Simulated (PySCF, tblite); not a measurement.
# Si₂GeH₇ radical: geometry, infrared bands and EPR parameters

Wanted: the infrared bands and EPR parameters of Si₂GeH₇ radical (`[SiH3][SiH][GeH3]`), by calculation.

Computed with tblite 0.8.0 and PySCF 2.14.0, with density-fitted response routines of our own, on a single molecule in the gas phase. Atoms are numbered from 0 throughout.

## Step 1: Starting geometry

10 atoms, charge 0, multiplicity 2; geometry from: force field or distance geometry start.

Bonds of the start (Å): Si0–Si1 2.25, Si1–Ge2 2.31, Si0–H3 1.46, Si0–H4 1.48, Si0–H5 1.46, Si1–H6 1.47, Ge2–H7 1.54, Ge2–H8 1.55, Ge2–H9 1.55.

## Step 2: Relaxing the molecule with GFN2-xTB

Job settings and geometry (Å):

```
{"job": {"kind": "relax", "xc": "GFN2-xTB", "basis": "xTB"}, "charge": 0, "multiplicity": 2}
Si     1.851500     0.028700     0.244800
Si     0.086200     0.300100    -1.122600
Ge    -1.845400     0.149600     0.132100
H      1.756500    -1.275600     0.890000
H      1.828100     1.086200     1.275800
H      3.081300     0.114400    -0.537300
H      0.100000    -0.761600    -2.135300
H     -1.914400    -1.228700     0.822500
H     -3.073900     0.326200    -0.804300
H     -1.860900     1.265300     1.211700
```

Command:

```bash
$ OMP_NUM_THREADS=1 python probes_run.py task.json out
```

The driver reads the jobs from task.json and runs them one after another.

The log of the run:

```text
step      E/eV     max force
  0    -241.57745    0.741
  1    -241.60951    0.649
  2    -241.68287    0.590
  3    -241.70276    0.526
  4    -241.74485    0.385
  5    -241.75622    0.302
  6    -241.76804    0.293
  7    -241.77480    0.308
  8    -241.77990    0.224
  9    -241.78320    0.192
 10    -241.78759    0.247
 11    -241.79217    0.266
 12    -241.79650    0.239
 13    -241.79987    0.173
 14    -241.80232    0.130
 15    -241.80401    0.120
 16    -241.80534    0.095
 17    -241.80640    0.095
 18    -241.80714    0.072
 19    -241.80779    0.102
 20    -241.80870    0.124
 21    -241.81014    0.118
 22    -241.81193    0.139
 23    -241.81334    0.107
 24    -241.81413    0.071
 25    -241.81467    0.083
 26    -241.81544    0.089
 27    -241.81692    0.136
 28    -241.81892    0.146
 29    -241.82038    0.095
 30    -241.82088    0.051
 31    -241.82104    0.048
 32    -241.82121    0.044
 33    -241.82158    0.065
 34    -241.82219    0.097
 35    -241.82295    0.098
 36    -241.82348    0.059
 37    -241.82374    0.047
 38    -241.82394    0.048
 39    -241.82430    0.059
 40    -241.82496    0.094
 41    -241.82591    0.104
 42    -241.82670    0.065
 43    -241.82703    0.037
 44    -241.82715    0.030
 45    -241.82727    0.032
 46    -241.82746    0.044
 47    -241.82770    0.044
 48    -241.82786    0.025
 49    -241.82791    0.011
 50    -241.82792    0.012
 51    -241.82794    0.013
 52    -241.82797    0.017
 53    -241.82802    0.022
 54    -241.82808    0.019
 55    -241.82811    0.010
 56    -241.82812    0.005
```

Step by step: (not every step is listed)

| step | energy from step 0 (eV) | largest force (eV/Å) |
| --- | --- | --- |
| 0 | 0.0000 | 0.7411 |
| 1 | -0.0321 | 0.6488 |
| 2 | -0.1054 | 0.5899 |
| 3 | -0.1253 | 0.5259 |
| 4 | -0.1674 | 0.3852 |
| 5 | -0.1788 | 0.3022 |
| 6 | -0.1906 | 0.2929 |
| 7 | -0.1974 | 0.3076 |
| 8 | -0.2024 | 0.2238 |
| 12 | -0.2191 | 0.2395 |
| 16 | -0.2279 | 0.0951 |
| 20 | -0.2312 | 0.1242 |
| 24 | -0.2367 | 0.0713 |
| 28 | -0.2415 | 0.1455 |
| 32 | -0.2438 | 0.0442 |
| 36 | -0.2460 | 0.0585 |
| 40 | -0.2475 | 0.0939 |
| 44 | -0.2497 | 0.0303 |
| 48 | -0.2504 | 0.0249 |
| 51 | -0.2505 | 0.0128 |
| 52 | -0.2505 | 0.0175 |
| 53 | -0.2506 | 0.0220 |
| 54 | -0.2506 | 0.0194 |
| 55 | -0.2507 | 0.0105 |
| 56 | -0.2507 | 0.0055 |

Close pairs (by a distance rule), those that changed most:

| bond | before (Å) | after (Å) | change (Å) |
| --- | --- | --- | --- |
| Si0–Si1 | 2.249 | 2.304 | +0.055 |
| Ge2–H8 | 1.555 | 1.504 | -0.051 |
| Ge2–H9 | 1.553 | 1.505 | -0.048 |
| Si1–Ge2 | 2.308 | 2.348 | +0.039 |
| Ge2–H7 | 1.543 | 1.509 | -0.034 |
| Si1–H6 | 1.467 | 1.478 | +0.011 |
| Si0–H3 | 1.458 | 1.469 | +0.011 |
| Si0–H4 | 1.477 | 1.466 | -0.011 |

The end geometry stands in the next job.

## Step 3: Harmonic vibrations with GFN2-xTB

Job settings and geometry (Å):

```
{"job": {"kind": "ir", "xc": "GFN2-xTB", "basis": "xTB"}, "charge": 0, "multiplicity": 2}
Si     2.022733    -0.004011     0.255719
Si     0.111873     0.257986    -1.005082
Ge    -1.966700     0.126753     0.078336
H      2.168026    -1.275271     0.977647
H      2.078370     1.054556     1.269014
H      3.204032     0.121802    -0.601556
H      0.026539    -0.665423    -2.156305
H     -2.313111    -1.127522     0.842541
H     -3.169487     0.319780    -0.803240
H     -2.153392     1.196004     1.120400
```

The log of the run:

```text
mode    cm-1     km/mol
  1      30.4      0.15
  2      54.8      0.41
  3      79.6      1.85
  4     296.8     30.14
  5     320.1     25.55
  6     323.0     28.51
  7     352.5     15.68
  8     423.4     29.11
  9     456.0     28.11
 10     485.7      6.29
 11     600.8    501.21
 12     768.2    832.52
 13     799.5    139.71
 14     818.4    496.76
 15     834.6    157.87
 16     889.8    117.84
 17     893.4    142.84
 18    1870.2    283.38
 19    1961.4    462.13
 20    1991.2    468.41
 21    2096.0    385.75
 22    2185.2    324.59
 23    2218.1    281.31
 24    2230.2    313.17
```

The strongest bands and the atoms that carry them (share of the mass-weighted mode):

| cm⁻¹ | km/mol | atoms |
| --- | --- | --- |
| 601 | 501.2 | H6 78 % |
| 768 | 832.5 | H4 34 %, H5 30 %, H3 18 % |
| 818 | 496.8 | H8 29 %, H9 27 %, H7 24 % |
| 1961 | 462.1 | H7 36 %, H9 32 %, H8 31 % |
| 1991 | 468.4 | H8 49 %, H9 49 % |
| 2096 | 385.8 | H6 96 % |
| 2185 | 324.6 | H3 94 % |
| 2230 | 313.2 | H5 95 % |

## Step 4: g tensor and hyperfine couplings: B3LYP/def2-TZVP-core+pcH-1

Same as in step 3 but for these lines:

```diff
@@ -1,2 +1,2 @@
-{"job": {"kind": "ir", "xc": "GFN2-xTB", "basis": "xTB"}, "charge": 0, "multiplicity": 2}
+{"job": {"kind": "epr", "basis": "pcH-1"}, "charge": 0, "multiplicity": 2}
 Si     2.022733    -0.004011     0.255719
```

Level: UKS B3LYP, def2-TZVP-core on Ge, pcH-1 on H Si, non-relativistic, mean-field spin-orbit, GIAO.

The log of the run:

```text
UKS, coarse grid
  cycle   1  E = -2660.17555911  |g| = 1.31e+00
  cycle   2  E = -2660.16200122  |g| = 7.92e-01
  cycle   3  E = -2660.21792472  |g| = 3.39e-01
  cycle   4  E = -2660.23323977  |g| = 2.46e-02
  cycle   5  E = -2660.23344085  |g| = 6.56e-03
  cycle   6  E = -2660.23346961  |g| = 1.23e-03
  cycle   7  E = -2660.23347062  |g| = 4.31e-04
UKS, final grid
  cycle   1  E = -2660.23345465  |g| = 3.12e-04
  cycle   2  E = -2660.23345465  |g| = 3.50e-04
  cycle   3  E = -2660.23345471  |g| = 5.22e-05
  cycle   4  E = -2660.23345471  |g| = 2.11e-05
E = -2660.23345471 Eh   <S^2> = 0.7528 (exact 0.7500)
g shifts (ppm)      1          2          3
  rmc          -125       -125       -125
  gc              4         38         43
  oz_so        -595       2799       5439
  total        -716       2713       5357
hyperfine (MHz)  atom isotope    a_iso     a_fc   dipolar eigenvalues
    0  29Si     -17.14     -17.16     -6.80      1.72      5.08
    1  29Si    -373.08    -373.97   -169.26     84.01     85.25
    2  73Ge      -3.14      -3.10     -1.65      0.28      1.37
    3    1H      77.70      77.69     -2.33     -0.08      2.42
    4    1H      -0.83      -0.83     -2.47     -1.20      3.67
    5    1H      -0.24      -0.24     -2.43     -1.17      3.60
    6    1H       0.94       0.90     -9.81      1.88      7.93
    7    1H      86.28      86.27     -1.39     -0.53      1.93
    8    1H      -1.58      -1.58     -2.02     -1.07      3.09
    9    1H      -0.63      -0.63     -2.10     -1.15      3.25
```

Wall time 65 s (1 thread of Intel Xeon at 2.60GHz, shared host); peak memory 0.85 GiB.

Principal g values 2.00160, 2.00503, 2.00768; g(iso) = 2.00477, against 2.00232 for a free electron.

Mean a(iso) over the nuclei that a row names, and the largest dipolar term of the row (other rows stand at the frozen geometry):

| nuclei | isotope | a(iso) (MHz) | a(iso) (G, at g = 2.0023) | largest dipolar term (MHz) |
| --- | --- | --- | --- | --- |
| Si1 | 29Si | -373.1 | -133.1 | -169.3 |
| H7, H8, H9 | 1H | 28.0 | 10.0 | 3.2 |
| H3, H4, H5 | 1H | 25.5 | 9.1 | 3.7 |
| Si0 | 29Si | -17.1 | -6.1 | -6.8 |
| Ge2 | 73Ge | -3.1 | -1.1 | -1.6 |
| H6 | 1H | 0.9 | 0.3 | -9.8 |

Mulliken spin populations:

| atom | value (e) |
| --- | --- |
| Si0 | 0.00 |
| Si1 | 0.97 |
| Ge2 | -0.03 |
| H3 | 0.04 |
| H4 | 0.00 |
| H5 | 0.00 |
| H6 | -0.02 |
| H7 | 0.04 |
| H8 | 0.00 |
| H9 | 0.00 |

In first order the couplings over 0.8 MHz of 1H give 32 distinct lines over 57.7 G, if the averaged nuclei exchange fast; the same motion can average rows kept apart here too.

The fields below are evaluated on a grid from the run's orbitals.

ELF in a plane through or near 3 of the atoms.

Ten even steps from '0' (0.00) to '9' (1.00):
```
0000000000000000000000000000
0000000000000000000000000000
0000000000000000000000000000
0000000000000000000000000000
0000000123100000012210000000
0000001467410000146641000000
0000002688720000268872000000
0000002688730000256752000000
0000012112133113312122100000
0001466177177557444615541000
0016999712497228725359996100
0018999964892324852399998100
0005999942442113432599996000
0001688410148998300158971000
0000000000179999700001100000
0000000000179999800000000000
0000000000038998400000000000
0000000000002442000000000000
0000000000000000000000000000
0000000000000000000000000000
```
The map spans 11.6 Å across and 9.7 Å up, centred on the molecule. Atoms in the plane (x, y in Å): Si0 (-2.0, 0.2), Ge2 (2.0, 0.2), H6 (0.0, -2.3).

On the surface of density 0.002 e/bohr³ the electrostatic potential runs from -0.03 to 1.15 V.

The spin density lies nearest to Si1 70 %; H6 10 %.

## Step 5: What came out

```
                                                                  quantity                    value
                                 strongest single infrared mode (GFN2-xTB)     768 cm⁻¹, 833 km/mol
                                              zero-point energy (GFN2-xTB)            32.9 kcal/mol
                                                            g(iso) (B3LYP)                  2.00477
                                                                      ⟨S²⟩       0.753 (exact 0.75)
                                        largest a(iso) (averaged by class)  29Si on Si1, -373.1 MHz
potential on the surface of density 0.002 e/bohr³, 1st and 99th percentile       -0.03 V and 1.15 V
```

**Reading.** Relaxing lowered the energy by 0.251 eV in 56 steps; the close pair that moved most is Si0–Si1, from 2.249 to 2.304 Å. All 24 modes are real, so the xTB geometry is a minimum. The strongest single mode, at 768 cm⁻¹, is carried by H4, H5, H3. GFN2-xTB is a fitted tight-binding method: band positions and strengths are rough. Its intensities can rank the bands wrongly. Si1 carries the largest spin population, 0.97 e. The isotropic g lies 2.5 ppt above the free-electron value. The hyperfine terms hold no scalar relativity, which the heavier nuclei need. These values are for one conformer; the search (at its own cheap level) found 1 more, at 0.08 kcal/mol, and measured spectra average over such forms.
